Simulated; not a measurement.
# TiGaPd: the cost of one run

Program: an electronic-structure code. Level of theory: DFT PBE, scalar-relativistic, plane waves, PAW. These are calculated values, not measurements.

## 1. Starting point

Symmetry: P6_3/mmc, No. 194, hexagonal system. Conventional cell: a = 4.410 Å, b = 4.410 Å, c = 5.383 Å, α = 90.00°, β = 90.00°, γ = 120.00°. Ti (site symmetry -3m) is surrounded by 2 Ti at 2.69 Å and 6 Ga at 2.88 Å and 6 Pd at 2.88 Å. Around Ga (site symmetry -6m2) lie 5 Pd at 2.55 to 2.69 Å and 6 Ti at 2.88 Å. Around Pd (site symmetry -6m2) lie 5 Ga at 2.55 to 2.69 Å and 6 Ti at 2.88 Å.

Structure file:

```cif
data_structure
_symmetry_space_group_name_H-M 'P6_3/mmc'
_symmetry_Int_Tables_number 194
_cell_length_a 4.4103
_cell_length_b 4.4103
_cell_length_c 5.3832
_cell_angle_alpha 90.000
_cell_angle_beta 90.000
_cell_angle_gamma 120.000
_cell_volume 90.68
loop_
_atom_site_label
_atom_site_type_symbol
_atom_site_symmetry_multiplicity
_atom_site_Wyckoff_symbol
_atom_site_fract_x
_atom_site_fract_y
_atom_site_fract_z
_atom_site_occupancy
Ti1 Ti 2 a 0.00000 0.00000 0.00000 1
Ga1 Ga 2 d 0.33333 0.66667 0.75000 1
Pd1 Pd 2 c 0.33333 0.66667 0.25000 1
```

The structure comes from the Materials Project (structure only).

## 2. One atom moved

The change: atom 4 (Ga) moved by 0.22 Å.

input.yaml reads:

```yaml
crystal:
  lattice:
    - [4.4102692269, 0.0, 0.0]
    - [-2.2051346134, 3.819405188, 0.0]
    - [0.0, 0.0, 5.38318439]
  atoms:
    - { symbol: Ti, position: [0.0, 0.0, 0.0] }
    - { symbol: Ti, position: [0.0, 0.0, 0.5] }
    - { symbol: Ga, position: [0.3333333333, 0.6666666667, 0.75] }
    - { symbol: Ga, position: [0.6892022066, 0.3770076731, 0.2219571189] }
    - { symbol: Pd, position: [0.3333333333, 0.6666666667, 0.25] }
    - { symbol: Pd, position: [0.6666666667, 0.3333333333, 0.75] }
basis:
  ecutwfc: 420
kpoints:
  mp_grid: { grid: [9, 9, 6] }
hamiltonian:
  xc: pbe
scf:
  occupations: { method: gaussian, width: 0.1 }
output:
  forces: true
  stress: true
  eigenvalues: true
```

What time and memory should one allow on 1 thread of an Arm CPU, shared host?

About 2.8 min, with a peak of 0.96 GiB.
